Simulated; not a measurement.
# Ca2SnGe2: a trial structure relaxed

Where does Ca2SnGe2 go from the start given, LiCu2P2 type (I4/mmm, No. 139)?

Method: DFT PBE, scalar-relativistic, plane waves, PAW.

### Step 1. The structure to begin with

The structure is tetragonal, space group I4/mmm (No. 139). The conventional cell has a = 4.636 Å, b = 4.636 Å, c = 11.391 Å, α = 90.00°, β = 90.00°, γ = 90.00°. Around Ca (site symmetry -4m2) lie 4 Ge at 2.80 Å. Sn (site symmetry 4/mmm) has 8 Ge at 3.52 Å and 8 Ca at 3.67 Å as nearest neighbours. Around Ge (site symmetry 4mm) lie 1 Ge at 2.55 Å and 4 Ca at 2.80 Å.

Structure file:

```cif
data_structure
_symmetry_space_group_name_H-M 'P 1'
_symmetry_Int_Tables_number 1
_cell_length_a 6.5717
_cell_length_b 6.5717
_cell_length_c 6.5717
_cell_angle_alpha 138.689
_cell_angle_beta 138.689
_cell_angle_gamma 59.850
_cell_volume 122.43
loop_
_atom_site_label
_atom_site_type_symbol
_atom_site_fract_x
_atom_site_fract_y
_atom_site_fract_z
_atom_site_occupancy
Ca1 Ca 0.75000 0.25000 0.50000 1
Ca2 Ca 0.25000 0.75000 0.50000 1
Sn1 Sn 0.00000 0.00000 0.00000 1
Ge1 Ge 0.38800 0.38800 0.00000 1
Ge2 Ge 0.61200 0.61200 0.00000 1
```

### Step 2. A first look at the start

The input, input.yaml:

```yaml
crystal:
  lattice:
    - [-2.3181638721, 2.3181638721, 5.6955145301]
    - [2.3181638721, -2.3181638721, 5.6955145301]
    - [2.3181638721, 2.3181638721, -5.6955145301]
  atoms:
    - { symbol: Ca, position: [0.75, 0.25, 0.5] }
    - { symbol: Ca, position: [0.25, 0.75, 0.5] }
    - { symbol: Sn, position: [0.0, 0.0, 0.0] }
    - { symbol: Ge, position: [0.388, 0.388, 0.0] }
    - { symbol: Ge, position: [0.612, 0.612, 0.0] }
basis:
  ecutwfc: 420
kpoints:
  mp_grid: { grid: [6, 6, 6] }
hamiltonian:
  xc: pbe
scf:
  occupations: { method: gaussian, width: 0.1 }
  lower_state_search: "off"
output:
  forces: true
  stress: true
  eigenvalues: true
```

Launch:

```bash
> dft run input.yaml --threads 1 --pin off --max-ram 2560MiB --backend cpu --events-out ev --progress --plain --runs-dir out
```

Standard output (excerpt; [...] marks lines left out):

```text
Warning: RAYON_NUM_THREADS=1 ignored (pool sized by the plan → 1); use --threads N
[...]
Pseudopotentials: kind: paw
Pseudopotential: Ca, paw, valence charge 10, recommended cutoff 420 eV (normal), Ca.paw
Pseudopotential: Sn, paw, valence charge 14, recommended cutoff 420 eV (normal), Sn.paw
Pseudopotential: Ge, paw, valence charge 14, recommended cutoff 420 eV (normal), Ge.paw
Functional definition: PBE
[...]
Crystal: 5 atoms, lattice volume = 122.428 Å³
Basis set: ecut = 420 eV, 2363 PW (Γ), FFT grids on a1+a3, a2+a3, a3, exchange–correlation on 64×64×90 points (8 copies of the dense FFT grid, shifted against one another)
Bands: 38, of which v1, the nominal top of the filled ones, is band 31 counted from 1 (30 counted from 0)
[...]
SCF converged after 7 iterations
Free energy (F): -18248.009110 eV
[...]
E sigma→0 (E₀):  -18248.001273 eV
Entropy (-TS):   -0.015675 eV (-3.135 meV/atom)
Fermi energy:    9.237333 eV
[...]
--- Forces (eV/Å), atoms counted from 1 ---
  atom   1  Ca     0.00000000    -0.00000000     0.00000000
  atom   2  Ca    -0.00000000     0.00000000     0.00000000
  atom   3  Sn    -0.00000000    -0.00000000     0.00000000
  atom   4  Ge    -0.00000000    -0.00000000     2.30454360
  atom   5  Ge     0.00000000     0.00000000    -2.30454360
[...]
--- Stress (GPa, compression-positive) ---
        8.561575      -0.000000      -0.000000
       -0.000000       8.561575      -0.000000
        0.000000       0.000000       2.992205
  P = ⅓ Tr σ = 6.7051 GPa (67.051 kbar)
--- Band table (eV; the first three rows and the last of 30) ---
[...]
```

It took 9.4 s on 1 thread of Arm Neoverse V1, shared host; peak memory 0.42 GiB.

The probe gives pressure 6.7 GPa, largest force 2.30 eV/Å, gap on this mesh none (metal). Stress or forces are large, so a loose relaxation on a coarse mesh comes first.

### Step 3. A loose first relaxation

input.yaml, as its differences from that of step 2:

```diff
@@ -24 +24,6 @@
   eigenvalues: true
+relax:
+  adjacent_minimum: "off"
+  f_tol: 0.04
+  max_steps: 70
+  cell: { stress_tol: 0.4 }
```

Launch:

```bash
> dft run input.yaml --threads 1 --pin off --max-ram 2560MiB --backend cpu --events-out ev --progress --plain --runs-dir out
```

Standard output:

```text
Warning: RAYON_NUM_THREADS=1 ignored (pool sized by the plan → 1); use --threads N
basis.fft_grid_basis auto: the FFT boxes are laid along the combinations [[1, 0, 1], [0, 1, 1], [0, 0, 1]] of the cell's own vectors, 4.636, 4.636 and 6.572 Å long. The dense box has 32×32×45 points. Along the cell's own vectors, as sized, it would have 45×45×45, 1.98 times as many. Of the 16 symmetry operations that the crystal satisfies within crystal.symmetry.tolerance (time reversal apart; of a slab, those that keep its plane) the dense box along the cell's own vectors carries 16, and the one as laid loses 12 of those. basis.fft_grid_basis: typed keeps the cell's own vectors: state it where this run's energies or levels are differenced outside the engine with another run's, or held beside a run that keeps those vectors.
Engine: dft, aarch64-unknown-linux-gnu
[... 5 set-up lines as earlier in the session ...]
  parameter kappa = 0.804
  parameter beta = 0.06672455060314922
  exchange = pbe_x(kappa = kappa, mu = beta*pi^2/3)
  correlation = pbe_c(beta = beta)
Crystal: 5 atoms, lattice volume = 122.428 Å³
Basis set: ecut = 420 eV, 2363 PW (Γ), FFT grids on a1+a3, a2+a3, a3, exchange–correlation on 64×64×90 points (8 copies of the dense FFT grid, shifted against one another)
Bands: 38, of which v1, the nominal top of the filled ones, is band 31 counted from 1 (30 counted from 0)
Symmetry: 16 space group operations
Space group: I4/mmm (ITA 139), of the structure as read, at distance tolerance 5.0e-5 Å
k-points: 30 of 216
Non-local potential: Ca, projectors of the file, l = 0: 3, l = 1: 2, l = 2: 2
Non-local potential: Sn, projectors of the file, l = 0: 2, l = 1: 2, l = 2: 2, l = 3: 2
Non-local potential: Ge, projectors of the file, l = 0: 2, l = 1: 2, l = 2: 3, l = 3: 1
PAW form: soft (Blöchl's): semilocal exchange-correlation on the pseudo side does not see the compensation charge
PAW one-centre angular grid: Ca, 110 points (default); XC on 64 Gauss nodes
PAW one-centre angular grid: Sn, 590 points (default); XC on 64 Gauss nodes
PAW one-centre angular grid: Ge, 590 points (default); XC on 64 Gauss nodes
Initial density: superposition of atomic densities (neutral atoms: chi_scale 0, normalization atom), corrected by the library's trained network
Initial wavefunctions: pseudopotential atomic-orbital guess
Functional: x = pbe(κ = 0.804, μ = 0.2195149727645171), c = pbe(β = 0.06672455060314922)
SCF iter   1: F=—  HF=-18248.015100 eV  |F-HF|=—  |Δ(HF+E_count)|=         —  Δρ=3.42e-3  dr2=3.57e-2  ethr=1.77e-3  ⟨swp⟩=9.3  Hψ=5334  notcnv=0  defer=1
preconditioner: auto → Kerker (q_TF=auto, 2.436 Å⁻¹)  [metal: Δε(μ)=0.042 eV  Ē_g=19.701 eV  σ=0.100 eV  W_gap=0.23  n_scr=32 (ndim 8)  ℏωp=25.6 eV  f_vac=0.000  D(μ)=3.01/eV (n_scr^D=14)]
SCF iter   2: F=—  HF=-18248.011420 eV  |F-HF|=—  |Δ(HF+E_count)|=   3.68e-3  Δρ=2.00e-3  dr2=1.23e-2  ethr=5.75e-5  ⟨swp⟩=1.2  Hψ=1389  notcnv=0
SCF iter   3: F=—  HF=-18248.009255 eV  |F-HF|=—  |Δ(HF+E_count)|=   2.16e-3  Δρ=5.20e-4  dr2=4.83e-4  ethr=1.99e-5  ⟨swp⟩=2.0  Hψ=1256  notcnv=0
SCF iter   4: F=—  HF=-18248.009128 eV  |F-HF|=—  |Δ(HF+E_count)|=   1.27e-4  Δρ=2.20e-4  dr2=7.35e-5  ethr=7.78e-7  ⟨swp⟩=2.0  Hψ=1965  notcnv=0
SCF iter   5: F=—  HF=-18248.009109 eV  |F-HF|=—  |Δ(HF+E_count)|=   1.91e-5  Δρ=9.62e-5  dr2=1.70e-5  ethr=1.19e-7  ⟨swp⟩=2.0  Hψ=1873  notcnv=0
SCF iter   6: F=—  HF=-18248.009110 eV  |F-HF|=—  |Δ(HF+E_count)|=   1.64e-6  Δρ=2.33e-5  dr2=9.78e-7  ethr=2.74e-8  ⟨swp⟩=2.0  Hψ=1300  notcnv=0
SCF iter   7: F=-18248.009110 eV  HF=-18248.009110 eV  |F-HF|=1.80e-8  |Δ(HF+E_count)|=   2.27e-7  Δρ=6.45e-6  dr2=6.74e-8  ethr=1.61e-10  ⟨swp⟩=7.8  Hψ=5439  notcnv=0
SCF 1 converged in 7 iterations: F = -18248.009110 eV  dr2 = 6.74e-8
relax step   1: F+E_penalty+E_count = -18248.00911045 eV  Δ(F+E_penalty+E_count) = +0.000e0 eV  max|allowed force component| = 2.305e0 eV/Å  Δτ_max = 0.0000 Å  P = +6.705 GPa  Ω = 122.428 Å³  (7 SCF iters, dr2 threshold 1.00e-7 eV, accepted)
Crystal: 5 atoms, lattice volume = 138.493 Å³
Basis set: ecut = 420 eV, 2703 PW (Γ), FFT grids on a1+a3, a2+a3, a3, exchange–correlation on 64×64×90 points (8 copies of the dense FFT grid, shifted against one another)
Initial density: handed on by an earlier stage of this run
Initial wavefunctions: those handed on with the density
iter 1 solved again at ethr=2.39e-3 eV; its pass at ethr=3.10e-3 eV (dr2=1.48e0 eV) is discarded
SCF iter   1: F=—  HF=-18248.871808 eV  |F-HF|=—  |Δ(HF+E_count)|=         —  Δρ=1.59e-2  dr2=1.49e0  ethr=2.39e-3  ⟨swp⟩=1.0  Hψ=7046  notcnv=0
preconditioner: auto → Kerker (q_TF=auto, 2.386 Å⁻¹)  [metal: Δε(μ)=0.014 eV  Ē_g=6.132 eV  σ=0.100 eV  W_gap=0.08  n_scr=32 (ndim 8)  ℏωp=12.6 eV  f_vac=0.000  D(μ)=4.81/eV (n_scr^D=32)]
SCF iter   2: F=—  HF=-18248.681102 eV  |F-HF|=—  |Δ(HF+E_count)|=   1.91e-1  Δρ=8.83e-3  dr2=5.05e-1  ethr=2.39e-3  ⟨swp⟩=2.2  Hψ=1352  notcnv=0
SCF iter   3: F=—  HF=-18248.586076 eV  |F-HF|=—  |Δ(HF+E_count)|=   9.50e-2  Δρ=2.19e-3  dr2=1.49e-2  ethr=8.15e-4  ⟨swp⟩=2.7  Hψ=1643  notcnv=0  defer=37
SCF iter   4: F=—  HF=-18248.584558 eV  |F-HF|=—  |Δ(HF+E_count)|=   1.52e-3  Δρ=1.07e-3  dr2=2.24e-3  ethr=2.40e-5  ⟨swp⟩=2.0  Hψ=2010  notcnv=0  defer=38
SCF iter   5: F=—  HF=-18248.583143 eV  |F-HF|=—  |Δ(HF+E_count)|=   1.42e-3  Δρ=4.51e-4  dr2=5.51e-4  ethr=3.61e-6  ⟨swp⟩=2.0  Hψ=1954  notcnv=0  defer=38
SCF iter   6: F=—  HF=-18248.583219 eV  |F-HF|=—  |Δ(HF+E_count)|=   7.61e-5  Δρ=1.52e-4  dr2=6.16e-5  ethr=8.90e-7  ⟨swp⟩=2.0  Hψ=1312  notcnv=0  defer=38
SCF iter   7: F=—  HF=-18248.583265 eV  |F-HF|=—  |Δ(HF+E_count)|=   4.57e-5  Δρ=4.26e-5  dr2=4.53e-6  ethr=9.94e-8  ⟨swp⟩=2.0  Hψ=1376  notcnv=0  defer=38
SCF iter   8: F=—  HF=-18248.583266 eV  |F-HF|=—  |Δ(HF+E_count)|=   1.61e-6  Δρ=1.46e-5  dr2=5.30e-7  ethr=7.31e-9  ⟨swp⟩=2.0  Hψ=1321  notcnv=0  defer=38
SCF iter   9: F=-18248.583266 eV  HF=-18248.583266 eV  |F-HF|=5.38e-10  |Δ(HF+E_count)|=   1.39e-7  Δρ=3.43e-6  dr2=2.21e-8  ethr=8.06e-10  ⟨swp⟩=10.0  Hψ=4513  notcnv=0
SCF 2 converged in 9 iterations: F = -18248.583266 eV  dr2 = 2.21e-8
relax step   2: F+E_penalty+E_count = -18248.58326635 eV  Δ(F+E_penalty+E_count) = -5.742e-1 eV  max|allowed force component| = 1.164e0 eV/Å  Δτ_max = 0.1700 Å  P = +0.782 GPa  Ω = 138.493 Å³  energy of the carried Pulay correction = -1.613e-3 eV  (9 SCF iters, dr2 threshold 5.00e-7 eV, accepted)
Crystal: 5 atoms, lattice volume = 139.957 Å³
Basis set: ecut = 420 eV, 2743 PW (Γ), FFT grids on a1+a3, a2+a3, a3, exchange–correlation on 64×64×90 points (8 copies of the dense FFT grid, shifted against one another)
iter 1 solved again at ethr=1.59e-5 eV; its pass at ethr=3.10e-3 eV (dr2=9.87e-3 eV) is discarded
SCF iter   1: F=—  HF=-18248.644031 eV  |F-HF|=—  |Δ(HF+E_count)|=         —  Δρ=3.34e-3  dr2=9.84e-3  ethr=1.59e-5  ⟨swp⟩=1.4  Hψ=6060  notcnv=0
preconditioner: auto → Kerker (q_TF=auto, 2.382 Å⁻¹)  [metal: Δε(μ)=0.024 eV  Ē_g=5.812 eV  σ=0.100 eV  W_gap=0.13  n_scr=32 (ndim 8)  ℏωp=12.6 eV  f_vac=0.000  D(μ)=4.69/eV (n_scr^D=32)]
SCF iter   2: F=—  HF=-18248.643734 eV  |F-HF|=—  |Δ(HF+E_count)|=   2.98e-4  Δρ=1.91e-3  dr2=3.76e-3  ethr=1.59e-5  ⟨swp⟩=1.0  Hψ=1140  notcnv=0
SCF iter   3: F=—  HF=-18248.643505 eV  |F-HF|=—  |Δ(HF+E_count)|=   2.29e-4  Δρ=2.80e-4  dr2=1.55e-4  ethr=6.06e-6  ⟨swp⟩=2.5  Hψ=1683  notcnv=0
SCF iter   4: F=—  HF=-18248.643444 eV  |F-HF|=—  |Δ(HF+E_count)|=   6.05e-5  Δρ=1.32e-4  dr2=4.14e-5  ethr=2.51e-7  ⟨swp⟩=2.0  Hψ=2010  notcnv=0
SCF iter   5: F=—  HF=-18248.643441 eV  |F-HF|=—  |Δ(HF+E_count)|=   3.75e-6  Δρ=4.96e-5  dr2=5.82e-6  ethr=6.68e-8  ⟨swp⟩=2.0  Hψ=2007  notcnv=0
SCF iter   6: F=—  HF=-18248.643440 eV  |F-HF|=—  |Δ(HF+E_count)|=   3.08e-7  Δρ=1.38e-5  dr2=5.59e-7  ethr=9.39e-9  ⟨swp⟩=3.0  Hψ=2063  notcnv=0
SCF iter   7: F=-18248.643440 eV  HF=-18248.643440 eV  |F-HF|=1.17e-8  |Δ(HF+E_count)|=   4.81e-8  Δρ=3.73e-6  dr2=3.67e-8  ethr=8.06e-10  ⟨swp⟩=5.6  Hψ=4082  notcnv=0
SCF 3 converged in 7 iterations: F = -18248.643440 eV  dr2 = 3.67e-8
relax step   3: F+E_penalty+E_count = -18248.64344031 eV  Δ(F+E_penalty+E_count) = -6.017e-2 eV  max|allowed force component| = 1.728e-1 eV/Å  Δτ_max = 0.0646 Å  P = +0.094 GPa  Ω = 139.957 Å³  energy of the carried Pulay correction = -1.750e-3 eV  (7 SCF iters, dr2 threshold 5.00e-7 eV, accepted)
Crystal: 5 atoms, lattice volume = 140.337 Å³
iter 1 solved again at ethr=2.65e-6 eV; its pass at ethr=3.10e-3 eV (dr2=1.64e-3 eV) is discarded
SCF iter   1: F=—  HF=-18248.645588 eV  |F-HF|=—  |Δ(HF+E_count)|=         —  Δρ=5.90e-4  dr2=1.70e-3  ethr=2.65e-6  ⟨swp⟩=2.1  Hψ=5443  notcnv=0
preconditioner: auto → Kerker (q_TF=auto, 2.381 Å⁻¹)  [metal: Δε(μ)=0.006 eV  Ē_g=5.840 eV  σ=0.100 eV  W_gap=0.03  n_scr=32 (ndim 8)  ℏωp=12.5 eV  f_vac=0.000  D(μ)=5.11/eV (n_scr^D=36)]
SCF iter   2: F=—  HF=-18248.645381 eV  |F-HF|=—  |Δ(HF+E_count)|=   2.07e-4  Δρ=3.03e-4  dr2=4.55e-4  ethr=2.65e-6  ⟨swp⟩=1.3  Hψ=1150  notcnv=0
SCF iter   3: F=—  HF=-18248.645270 eV  |F-HF|=—  |Δ(HF+E_count)|=   1.11e-4  Δρ=6.42e-5  dr2=1.69e-5  ethr=7.34e-7  ⟨swp⟩=2.0  Hψ=1273  notcnv=0
SCF iter   4: F=—  HF=-18248.645267 eV  |F-HF|=—  |Δ(HF+E_count)|=   2.78e-6  Δρ=4.01e-5  dr2=2.85e-6  ethr=2.73e-8  ⟨swp⟩=2.0  Hψ=2013  notcnv=0
SCF iter   5: F=-18248.645266 eV  HF=-18248.645266 eV  |F-HF|=3.64e-10  |Δ(HF+E_count)|=   1.70e-6  Δρ=1.37e-5  dr2=3.31e-7  ethr=8.06e-10  ⟨swp⟩=7.3  Hψ=5231  notcnv=0
SCF 4 converged in 5 iterations: F = -18248.645266 eV  dr2 = 3.31e-7
relax step   4: F+E_penalty+E_count = -18248.64526552 eV  Δ(F+E_penalty+E_count) = -1.825e-3 eV  max|allowed force component| = 3.776e-2 eV/Å  Δτ_max = 0.0062 Å  P = +0.043 GPa  Ω = 140.337 Å³  energy of the carried Pulay correction = -1.786e-3 eV  (5 SCF iters, dr2 threshold 5.00e-7 eV, accepted)
Basis set: ecut = 420 eV, 2743 PW (Γ), FFT grids on a1+a3, a2+a3, a3, exchange–correlation on 72×72×96 points (8 copies of the dense FFT grid, shifted against one another)
Initial wavefunctions: pseudopotential atomic-orbital guess (no wavefunctions were taken with the density)
iter 1 solved again at ethr=9.37e-7 eV; its pass at ethr=3.10e-3 eV (dr2=5.81e-4 eV) is discarded
SCF iter   1: F=—  HF=-18248.603951 eV  |F-HF|=—  |Δ(HF+E_count)|=         —  Δρ=1.82e-3  dr2=1.82e-4  ethr=9.37e-7  ⟨swp⟩=3.0  Hψ=8014  notcnv=0
preconditioner: auto → Kerker (q_TF=auto, 2.381 Å⁻¹)  [metal: Δε(μ)=0.016 eV  Ē_g=5.835 eV  σ=0.100 eV  W_gap=0.09  n_scr=32 (ndim 8)  ℏωp=12.5 eV  f_vac=0.000  D(μ)=5.00/eV (n_scr^D=32)]
SCF iter   2: F=—  HF=-18248.637568 eV  |F-HF|=—  |Δ(HF+E_count)|=   3.36e-2  Δρ=9.20e-4  dr2=3.10e-5  ethr=2.93e-7  ⟨swp⟩=2.0  Hψ=1402  notcnv=0
SCF iter   3: F=—  HF=-18248.647037 eV  |F-HF|=—  |Δ(HF+E_count)|=   9.47e-3  Δρ=3.30e-4  dr2=8.12e-6  ethr=5.01e-8  ⟨swp⟩=2.0  Hψ=2023  notcnv=0
SCF iter   4: F=—  HF=-18248.648346 eV  |F-HF|=—  |Δ(HF+E_count)|=   1.31e-3  Δρ=7.13e-5  dr2=2.13e-6  ethr=1.31e-8  ⟨swp⟩=2.0  Hψ=1985  notcnv=0
SCF iter   5: F=—  HF=-18248.648392 eV  |F-HF|=—  |Δ(HF+E_count)|=   4.55e-5  Δρ=1.58e-5  dr2=4.30e-7  ethr=3.43e-9  ⟨swp⟩=2.0  Hψ=1999  notcnv=0
SCF iter   6: F=—  HF=-18248.648393 eV  |F-HF|=—  |Δ(HF+E_count)|=   1.19e-6  Δρ=4.37e-6  dr2=3.97e-8  ethr=6.94e-10  ⟨swp⟩=2.0  Hψ=2005  notcnv=0
SCF iter   7: F=—  HF=-18248.648393 eV  |F-HF|=—  |Δ(HF+E_count)|=   7.86e-9  Δρ=1.24e-6  dr2=4.65e-9  ethr=6.40e-11  ⟨swp⟩=2.0  Hψ=1988  notcnv=0
SCF iter   8: F=-18248.648393 eV  HF=-18248.648393 eV  |F-HF|=4.73e-10  |Δ(HF+E_count)|=  5.60e-10  Δρ=4.97e-7  dr2=3.55e-10  ethr=5.16e-12  ⟨swp⟩=4.1  Hψ=3380  notcnv=0
SCF 5 converged in 8 iterations: F = -18248.648393 eV  dr2 = 3.55e-10
relax step   5: F+E_penalty+E_count = -18248.64839319 eV  Δ(F+E_penalty+E_count) = -3.128e-3 eV  max|allowed force component| = 3.814e-2 eV/Å  Δτ_max = 0.0000 Å  P = +0.078 GPa  Ω = 140.337 Å³  stress off target by 1.32e-1 GPa  SCF on the basis re-selected at this cell (its energy is not comparable with the rows above)  (8 SCF iters)
basis re-selected at this cell: Δ(F+E_penalty+E_count) = -3.128e-3 eV, ΔP = +0.035 GPa vs the last step (what re-selecting the basis moved, of the pressure what is left beyond the Pulay correction that the steps carried, after the strain that the cell walked since its last selection, with what the two solves' SCF thresholds leave and, on support functions, any second-order correction that the steps lacked; it is no measure of the basis error at this ecutwfc). The dense FFT grid was sized anew with the basis: this SCF ran on 36×36×48 points, the steps before it on 32×32×45, so part of this shift can come from that change (see relax.cell in the input reference). This SCF's stress stands 1.32e-1 GPa from its target on what of the cell is left free (relax.cell.stress_tol is 4.00e-1 GPa) and its largest allowed force component is 3.81e-2 eV/Å (relax.f_tol is 4.00e-2 eV/Å): within both
SCF converged after 8 iterations
Free energy (F): -18248.648393 eV
Harris-Foulkes:  -18248.648393 eV  (|F-HF|=4.73e-10)
Internal energy: -18248.623235 eV  (E = F + TS)
E sigma→0 (E₀):  -18248.635814 eV
Entropy (-TS):   -0.025159 eV (-5.032 meV/atom)
Fermi energy:    7.856755 eV
--- Per-component energies (eV) ---
  E_band       = -711.584505
  E_kinetic    = 963.134046
  E_local      = -7583.895822  (includes V_loc(G=0)·N_el)
  E_nonlocal   = 929.048099
  E_hartree    = 3324.556286
  E_xc         = -807.383079
  E_vxc        = -566.255427  (∫ρ·V_xc dr)
  E_paw        = -9888.309782  (= ΣΔE_a)
  E_vpaw       = -1102.729451  (= ΣTr[D̂ρ^β])
  E_aug_tail   = 0.000538  (compensation charges beyond the density's cutoff)
  E_ewald      = -5185.773521
  E_smearing   = -0.025159  (= −TS)
  E_closure    = 0.000000  (closes the sum)
  Σ components = -18248.648393   (vs F -18248.648393, Δ=0.00e0)
--- Forces (eV/Å), atoms counted from 1 ---
  atom   1  Ca     0.00000000    -0.00000000     0.00000000
  atom   2  Ca    -0.00000000    -0.00000000    -0.00000000
  atom   3  Sn     0.00000000     0.00000000     0.00000000
  atom   4  Ge    -0.00000000     0.00000000     0.03814131
  atom   5  Ge     0.00000000     0.00000000    -0.03814131
  max |Σ_I F_I| component: 6.94e-18 eV/Å
--- Stress (GPa, compression-positive) ---
        0.132387       0.000000      -0.000000
        0.000000       0.132387       0.000000
       -0.000000       0.000000      -0.029439
  P = ⅓ Tr σ = 0.0784 GPa (0.784 kbar)
--- Band table (eV; the first three rows and the last of 30) ---
  k-point 0: bands = ["-33.4141", "-33.3704", "-16.5088", "-16.4100", "-16.4100", "-16.3836", "-16.3703", "-16.3632", "-16.3550", "-16.2966", "-16.2966", "-16.2121", "-14.5701", "-14.5701", "-14.4277", "-14.3579", "-14.3562", "-14.3562", "-13.9321", "-13.9245", "-13.8339", "-13.8339", "-13.8031", "-2.1944", "1.1716", "1.7442", "4.3943", "5.5500", "5.5500", "6.1897", "8.0616", "8.0616", "9.0539", "10.3688", "10.3688", "10.7189", "10.8923", "10.9149"]
  k-point 1: bands = ["-33.4085", "-33.3758", "-16.5088", "-16.4100", "-16.4095", "-16.3828", "-16.3704", "-16.3640", "-16.3552", "-16.2957", "-16.2947", "-16.2118", "-14.5827", "-14.5119", "-14.4236", "-14.4185", "-14.3664", "-14.3499", "-13.9318", "-13.9249", "-13.8343", "-13.8335", "-13.8024", "-1.9923", "1.2004", "1.3177", "4.6640", "5.3067", "6.1002", "6.5037", "7.4393", "8.0095", "8.3345", "9.6556", "10.1152", "10.6281", "10.9208", "11.0884"]
  k-point 2: bands = ["-33.3974", "-33.3865", "-16.5088", "-16.4099", "-16.4082", "-16.3813", "-16.3706", "-16.3653", "-16.3556", "-16.2937", "-16.2913", "-16.2113", "-14.6072", "-14.5556", "-14.4007", "-14.3929", "-14.3824", "-14.3383", "-13.9310", "-13.9259", "-13.8352", "-13.8326", "-13.8014", "-1.5869", "0.9799", "1.2417", "4.8818", "5.1272", "5.4872", "6.2025", "6.5105", "8.4063", "8.5990", "9.7855", "10.0650", "10.5920", "10.6262", "10.8734"]
  k-point 29: bands = ["-33.4141", "-33.3704", "-16.5093", "-16.4134", "-16.4134", "-16.3782", "-16.3700", "-16.3686", "-16.3552", "-16.2927", "-16.2927", "-16.2112", "-14.5700", "-14.5700", "-14.4309", "-14.3563", "-14.3563", "-14.3556", "-13.9343", "-13.9245", "-13.8347", "-13.8347", "-13.8026", "-1.8949", "0.3667", "1.5040", "5.7676", "5.7683", "5.7683", "7.3532", "7.6220", "7.6220", "8.5261", "9.1005", "9.4875", "9.8529", "9.8529", "10.4932"]
--- Relaxed structure (4 steps of the walk, 4 accepted, 1 SCFs on fresh bases) ---
  F+E_penalty+E_count = -18248.64839319 eV   max|allowed force component| = 3.814e-2 eV/Å   (the final SCF, on the basis selected at the relaxed cell)
  cell:  # Å, volume = 140.3371 Å³
    - [-2.458827192178053, 2.458827192178053, 5.80305207442733]
    - [2.458827192178053, -2.458827192178053, 5.80305207442733]
    - [2.458827192178053, 2.458827192178053, -5.80305207442733]
  atoms:
    - { symbol: Ca, position: [0.7500000000000002, 0.25, 0.5000000000000001] }
    - { symbol: Ca, position: [0.25, 0.7500000000000002, 0.5000000000000001] }
    - { symbol: Sn, position: [7.005274016352311e-19, 7.005274016352314e-19, 2.4573498587364472e-34] }
    - { symbol: Ge, position: [0.39779881686458907, 0.39779881686458907, 1.1851877554286194e-34] }
    - { symbol: Ge, position: [0.602201183135411, 0.602201183135411, 1.1786971324525591e-34] }
```

It took 51 s on 1 thread of Arm Neoverse V1, shared host; peak memory 0.47 GiB.

Step by step:

| step | energy from step 1 (eV/cell) | largest force component (eV/Å) | pressure (GPa) | volume (Å³) |
| --- | --- | --- | --- | --- |
| 1 | 0.0000 | 2.3045 | 6.71 | 122.43 |
| 2 | -0.5742 | 1.1642 | 0.78 | 138.49 |
| 3 | -0.6343 | 0.1728 | 0.09 | 139.96 |
| 4 | -0.6362 | 0.0378 | 0.04 | 140.34 |
| 5 | -0.6393 | 0.0381 | 0.08 | 140.34 |

Step 1 is the start. Step 5 repeats the geometry before it on a plane-wave basis chosen anew for that cell, so its energy need not be comparable with the rows above.

Lengths and angles in the start's conventional setting:

|  | before | after | change |
| --- | --- | --- | --- |
| a (Å) | 4.636 | 4.918 | +6.1 % |
| b (Å) | 4.636 | 4.918 | +6.1 % |
| c (Å) | 11.391 | 11.606 | +1.9 % |
| volume (Å³/atom) | 24.49 | 28.07 | +14.6 % |
| shortest distance (Å) | 2.552 | 2.372 | -7.0 % |
| space group (0.01 Å) | I4/mmm | I4/mmm | same |

Forces and stress were held to the start's 16 operations: a distortion of lower symmetry was not tested.

(Part 1 of 2 ends here.)
